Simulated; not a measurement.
# ZrZnNi4: the cost of one run

Method: DFT PBE, PAW, plane waves, scalar-relativistic.

The COD entry's cell or inner coordinates are ideal or old and differ from later refinements, so a difference from it is no clean test against experiment.

**1. The starting structure**

The structure is cubic, space group F-43m (No. 216). The conventional cell has a = 6.792 Å, b = 6.792 Å, c = 6.792 Å, α = 90.00°, β = 90.00°, γ = 90.00°. Ni (site symmetry 3m) is surrounded by 6 Ni at 2.40 Å. Zr (site symmetry -43m) has 12 Ni at 2.82 Å and 4 Zn at 2.94 Å as nearest neighbours. Zn (site symmetry -43m) is surrounded by 12 Ni at 2.82 Å and 4 Zr at 2.94 Å.

Structure file:

```cif
data_structure
_symmetry_space_group_name_H-M 'F-43m'
_symmetry_Int_Tables_number 216
_cell_length_a 6.7920
_cell_length_b 6.7920
_cell_length_c 6.7920
_cell_angle_alpha 90.000
_cell_angle_beta 90.000
_cell_angle_gamma 90.000
_cell_volume 313.32
loop_
_atom_site_label
_atom_site_type_symbol
_atom_site_symmetry_multiplicity
_atom_site_Wyckoff_symbol
_atom_site_fract_x
_atom_site_fract_y
_atom_site_fract_z
_atom_site_occupancy
Ni1 Ni 16 e 0.12500 0.37500 0.87500 1
Zr1 Zr 4 a 0.00000 0.00000 0.00000 1
Zn1 Zn 4 c 0.25000 0.25000 0.25000 1
```

Labels such as Zn6 number the atoms in the order of the input file.

First come: parallel moments, plain SCF; opposed moments ++-+, plain SCF; no spin polarisation; spin on, no moments given (the program may seed its own), plain SCF. Further starts follow from what these give.

“Plain SCF” means no search for lower states. Ends within 0.2 meV/atom and 0.1 μB count as one state.

Site moments are integrals over atomic spheres and don't add up to the total.

**2. Parallel moments, plain SCF**

File input.yaml:

```yaml
crystal:
  lattice:
    - [0.0, 3.396, 3.396]
    - [3.396, 0.0, 3.396]
    - [3.396, 3.396, 0.0]
  atoms:
    - { symbol: Ni, position: [0.375, 0.875, 0.375], spin: 2.0 }
    - { symbol: Ni, position: [0.375, 0.375, 0.875], spin: 2.0 }
    - { symbol: Ni, position: [0.375, 0.375, 0.375], spin: 2.0 }
    - { symbol: Ni, position: [0.875, 0.375, 0.375], spin: 2.0 }
    - { symbol: Zr, position: [0.0, 0.0, 0.0] }
    - { symbol: Zn, position: [0.75, 0.75, 0.75] }
magnetization:
  spin_polarized: true
hamiltonian:
  xc: pbe
  pseudopotentials: { kind: paw }
basis:
  ecutwfc: 420
kpoints:
  mp_grid: { grid: [6, 6, 6] }
scf:
  occupations: { method: fermi_dirac, width: 0.05 }
  lower_state_search: "off"
output:
  forces: true
  stress: true
```

**Question.** How long does this run take on 2 threads of an x86-64 CPU, shared host, and how much memory does it need?

About 11 s, with a peak of 0.57 GiB.
